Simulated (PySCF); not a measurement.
# C26H28, 54 atoms: one timed run

Aim: measure how long a single point at HF takes on C26H28.

Program: PySCF 2.14.0 (single point, HF, Gaussian basis). Host: Arm Neoverse N1, 56 cores, 56 hardware threads, 90 GiB; it was booked for these runs alone, one at a time. Each run is timed once from launch to exit, start-up included.

## 1. The job

A molecule of 54 atoms and 184 electrons, in the basis def2-svp.

## 2. First run

input.py reads:

```python
from pyscf import gto, scf, dft, mp, cc
mol = gto.M(basis='def2-svp', verbose=4, max_memory=40000, atom='''
C 0.0400 0.3400 0.0000
H 0.0400 1.4300 0.0000
H -0.9000 -0.2100 0.0000
C 1.1800 -0.3400 0.0000
H 1.1800 -1.4300 0.0000
C 2.4800 0.3400 0.0000
H 2.4800 1.4300 0.0000
C 3.6200 -0.3400 0.0000
H 3.6200 -1.4300 0.0000
C 4.9200 0.3400 0.0000
H 4.9200 1.4300 0.0000
C 6.0600 -0.3400 0.0000
H 6.0600 -1.4300 0.0000
C 7.3600 0.3400 0.0000
H 7.3600 1.4300 0.0000
C 8.5000 -0.3400 0.0000
H 8.5000 -1.4300 0.0000
C 9.8000 0.3400 0.0000
H 9.8000 1.4300 0.0000
C 10.9400 -0.3400 0.0000
H 10.9400 -1.4300 0.0000
C 12.2400 0.3400 0.0000
H 12.2400 1.4300 0.0000
C 13.3800 -0.3400 0.0000
H 13.3800 -1.4300 0.0000
C 14.6800 0.3400 0.0000
H 14.6800 1.4300 0.0000
C 15.8200 -0.3400 0.0000
H 15.8200 -1.4300 0.0000
C 17.1200 0.3400 0.0000
H 17.1200 1.4300 0.0000
C 18.2600 -0.3400 0.0000
H 18.2600 -1.4300 0.0000
C 19.5600 0.3400 0.0000
H 19.5600 1.4300 0.0000
C 20.7000 -0.3400 0.0000
H 20.7000 -1.4300 0.0000
C 22.0000 0.3400 0.0000
H 22.0000 1.4300 0.0000
C 23.1400 -0.3400 0.0000
H 23.1400 -1.4300 0.0000
C 24.4400 0.3400 0.0000
H 24.4400 1.4300 0.0000
C 25.5800 -0.3400 0.0000
H 25.5800 -1.4300 0.0000
C 26.8800 0.3400 0.0000
H 26.8800 1.4300 0.0000
C 28.0200 -0.3400 0.0000
H 28.0200 -1.4300 0.0000
C 29.3200 0.3400 0.0000
H 29.3200 1.4300 0.0000
C 30.4600 -0.3400 0.0000
H 30.4600 -1.4300 0.0000
H 31.4000 0.2100 0.0000
''')
mf = scf.RHF(mol).density_fit()
mf.kernel()
```

Run with:

```bash
OMP_NUM_THREADS=8 OPENBLAS_NUM_THREADS=1 OPENBLAS_CORETYPE=ARMV8 taskset -c 8-63 python input.py
```

Log:

```text
#INFO: **** input file is <dir> ****
from pyscf import gto, scf, dft, mp, cc
mol = gto.M(basis='def2-svp', verbose=4, max_memory=40000, atom='''
C 0.0400 0.3400 0.0000
H 0.0400 1.4300 0.0000
H -0.9000 -0.2100 0.0000
C 1.1800 -0.3400 0.0000
H 1.1800 -1.4300 0.0000
C 2.4800 0.3400 0.0000
H 2.4800 1.4300 0.0000
C 3.6200 -0.3400 0.0000
H 3.6200 -1.4300 0.0000
C 4.9200 0.3400 0.0000
H 4.9200 1.4300 0.0000
C 6.0600 -0.3400 0.0000
H 6.0600 -1.4300 0.0000
C 7.3600 0.3400 0.0000
H 7.3600 1.4300 0.0000
C 8.5000 -0.3400 0.0000
H 8.5000 -1.4300 0.0000
C 9.8000 0.3400 0.0000
H 9.8000 1.4300 0.0000
C 10.9400 -0.3400 0.0000
H 10.9400 -1.4300 0.0000
C 12.2400 0.3400 0.0000
H 12.2400 1.4300 0.0000
C 13.3800 -0.3400 0.0000
H 13.3800 -1.4300 0.0000
C 14.6800 0.3400 0.0000
H 14.6800 1.4300 0.0000
C 15.8200 -0.3400 0.0000
H 15.8200 -1.4300 0.0000
C 17.1200 0.3400 0.0000
H 17.1200 1.4300 0.0000
C 18.2600 -0.3400 0.0000
H 18.2600 -1.4300 0.0000
C 19.5600 0.3400 0.0000
H 19.5600 1.4300 0.0000
C 20.7000 -0.3400 0.0000
H 20.7000 -1.4300 0.0000
C 22.0000 0.3400 0.0000
H 22.0000 1.4300 0.0000
C 23.1400 -0.3400 0.0000
H 23.1400 -1.4300 0.0000
C 24.4400 0.3400 0.0000
H 24.4400 1.4300 0.0000
C 25.5800 -0.3400 0.0000
H 25.5800 -1.4300 0.0000
C 26.8800 0.3400 0.0000
H 26.8800 1.4300 0.0000
C 28.0200 -0.3400 0.0000
H 28.0200 -1.4300 0.0000
C 29.3200 0.3400 0.0000
H 29.3200 1.4300 0.0000
C 30.4600 -0.3400 0.0000
H 30.4600 -1.4300 0.0000
H 31.4000 0.2100 0.0000
''')
mf = scf.RHF(mol).density_fit()
mf.kernel()
#INFO: ******************** input file end ********************

PySCF version 2.14.0
PySCF path  <dir>

[ENV] PYSCF_TMPDIR <dir>
[CONFIG] conf_file None
[INPUT] verbose = 4
[INPUT] num. atoms = 54
[INPUT] num. electrons = 184
[INPUT] charge = 0
[INPUT] spin (= nelec alpha-beta = 2S) = 0
[INPUT] symmetry False subgroup None
[INPUT] Mole.unit = angstrom
[INPUT] Symbol           X                Y                Z      unit          X                Y                Z       unit  Magmom
[INPUT]  1 C      0.040000000000   0.340000000000   0.000000000000 AA    0.075589044983   0.642506882352   0.000000000000 Bohr   0.0
[INPUT]  2 H      0.040000000000   1.430000000000   0.000000000000 AA    0.075589044983   2.702308358128   0.000000000000 Bohr   0.0
[INPUT]  3 H     -0.900000000000  -0.210000000000   0.000000000000 AA   -1.700753512109  -0.396842486159   0.000000000000 Bohr   0.0
[INPUT]  4 C      1.180000000000  -0.340000000000   0.000000000000 AA    2.229876826987  -0.642506882352   0.000000000000 Bohr   0.0
[INPUT]  5 H      1.180000000000  -1.430000000000   0.000000000000 AA    2.229876826987  -2.702308358128   0.000000000000 Bohr   0.0
[INPUT]  6 C      2.480000000000   0.340000000000   0.000000000000 AA    4.686520788921   0.642506882352   0.000000000000 Bohr   0.0
[INPUT]  7 H      2.480000000000   1.430000000000   0.000000000000 AA    4.686520788921   2.702308358128   0.000000000000 Bohr   0.0
[INPUT]  8 C      3.620000000000  -0.340000000000   0.000000000000 AA    6.840808570926  -0.642506882352   0.000000000000 Bohr   0.0
[INPUT]  9 H      3.620000000000  -1.430000000000   0.000000000000 AA    6.840808570926  -2.702308358128   0.000000000000 Bohr   0.0
[INPUT] 10 C      4.920000000000   0.340000000000   0.000000000000 AA    9.297452532860   0.642506882352   0.000000000000 Bohr   0.0
[INPUT] 11 H      4.920000000000   1.430000000000   0.000000000000 AA    9.297452532860   2.702308358128   0.000000000000 Bohr   0.0
[INPUT] 12 C      6.060000000000  -0.340000000000   0.000000000000 AA   11.451740314864  -0.642506882352   0.000000000000 Bohr   0.0
[INPUT] 13 H      6.060000000000  -1.430000000000   0.000000000000 AA   11.451740314864  -2.702308358128   0.000000000000 Bohr   0.0
[INPUT] 14 C      7.360000000000   0.340000000000   0.000000000000 AA   13.908384276799   0.642506882352   0.000000000000 Bohr   0.0
[INPUT] 15 H      7.360000000000   1.430000000000   0.000000000000 AA   13.908384276799   2.702308358128   0.000000000000 Bohr   0.0
[INPUT] 16 C      8.500000000000  -0.340000000000   0.000000000000 AA   16.062672058803  -0.642506882352   0.000000000000 Bohr   0.0
[INPUT] 17 H      8.500000000000  -1.430000000000   0.000000000000 AA   16.062672058803  -2.702308358128   0.000000000000 Bohr   0.0
[INPUT] 18 C      9.800000000000   0.340000000000   0.000000000000 AA   18.519316020738   0.642506882352   0.000000000000 Bohr   0.0
[INPUT] 19 H      9.800000000000   1.430000000000   0.000000000000 AA   18.519316020738   2.702308358128   0.000000000000 Bohr   0.0
[INPUT] 20 C     10.940000000000  -0.340000000000   0.000000000000 AA   20.673603802742  -0.642506882352   0.000000000000 Bohr   0.0
[... 39 lines ...]
basis = def2-svp
ecp = {}

******** <class 'pyscf.df.df_jk.DFRHF'> ********
method = DFRHF
initial guess = minao
damping factor = 0
level_shift factor = 0
DIIS = <class 'pyscf.scf.diis.CDIIS'>
diis_start_cycle = 1
diis_space = 8
diis_damp = 0
SCF conv_tol = 1e-09
SCF conv_tol_grad = None
SCF max_cycles = 50
direct_scf = False
chkfile to save SCF result = <dir>
max_memory 40000 MB (current use 105 MB)
Set gradient conv threshold to 3.16228e-05
Initial guess from minao.
******** <class 'pyscf.df.df.DF'> ********
auxbasis = def2-svp-jkfit
max_memory = 40000
init E= -1006.47894246386
  HOMO = -0.152446904316668  LUMO = -0.057211957828037  gap/eV = 2.59147
cycle= 1 E= -999.636937557024  delta_E= 6.84  |g|= 0.861  |ddm|= 7.78
  HOMO = -0.244080096579772  LUMO = 0.00527736193109885  gap/eV = 6.78536
cycle= 2 E= -999.932156311076  delta_E= -0.295  |g|= 0.233  |ddm|= 1.56
  HOMO = -0.229582625479788  LUMO = 0.047950939701054  gap/eV = 7.55207
cycle= 3 E= -999.959532662436  delta_E= -0.0274  |g|= 0.0578  |ddm|= 0.638
  HOMO = -0.241535107841465  LUMO = 0.0434698733175116  gap/eV = 7.75538
cycle= 4 E= -999.961228080463  delta_E= -0.0017  |g|= 0.018  |ddm|= 0.105
  HOMO = -0.243716919254192  LUMO = 0.0456905619667141  gap/eV = 7.87518
cycle= 5 E= -999.961523754212  delta_E= -0.000296  |g|= 0.00783  |ddm|= 0.0432
  HOMO = -0.244319165832981  LUMO = 0.0472749254236668  gap/eV = 7.93468
cycle= 6 E= -999.961579898175  delta_E= -5.61e-05  |g|= 0.00215  |ddm|= 0.02
  HOMO = -0.244835663088308  LUMO = 0.0476858475104116  gap/eV = 7.95992
cycle= 7 E= -999.961585648037  delta_E= -5.75e-06  |g|= 0.000481  |ddm|= 0.00814
  HOMO = -0.244887219204542  LUMO = 0.0477163369587994  gap/eV = 7.96215
cycle= 8 E= -999.961585762074  delta_E= -1.14e-07  |g|= 0.000178  |ddm|= 0.00107
  HOMO = -0.244899268769601  LUMO = 0.0477211855090522  gap/eV = 7.96261
cycle= 9 E= -999.961585774547  delta_E= -1.25e-08  |g|= 2.74e-05  |ddm|= 0.000313
  HOMO = -0.24490210685298  LUMO = 0.0477210768500758  gap/eV = 7.96268
cycle= 10 E= -999.961585775058  delta_E= -5.1e-10  |g|= 1.1e-05  |ddm|= 7.29e-05
  HOMO = -0.244902704466614  LUMO = 0.0477209060478225  gap/eV = 7.96269
Extra cycle  E= -999.9615857751  delta_E= -4.27e-11  |g|= 6.34e-06  |ddm|= 2.14e-05
converged SCF energy = -999.9615857751
```

Wall time 1.8 min, CPU time 8.1 min, peak memory 4.9 GiB, 10 SCF iterations in all (8 threads).

Size of the job: 184 electrons.

## 3. Summary of results

```
 quantity                 value
reference  1.8 min on 8 threads
```

CPU time over wall time is 4.6, for 8 threads. The figures hold for this build, input and host.
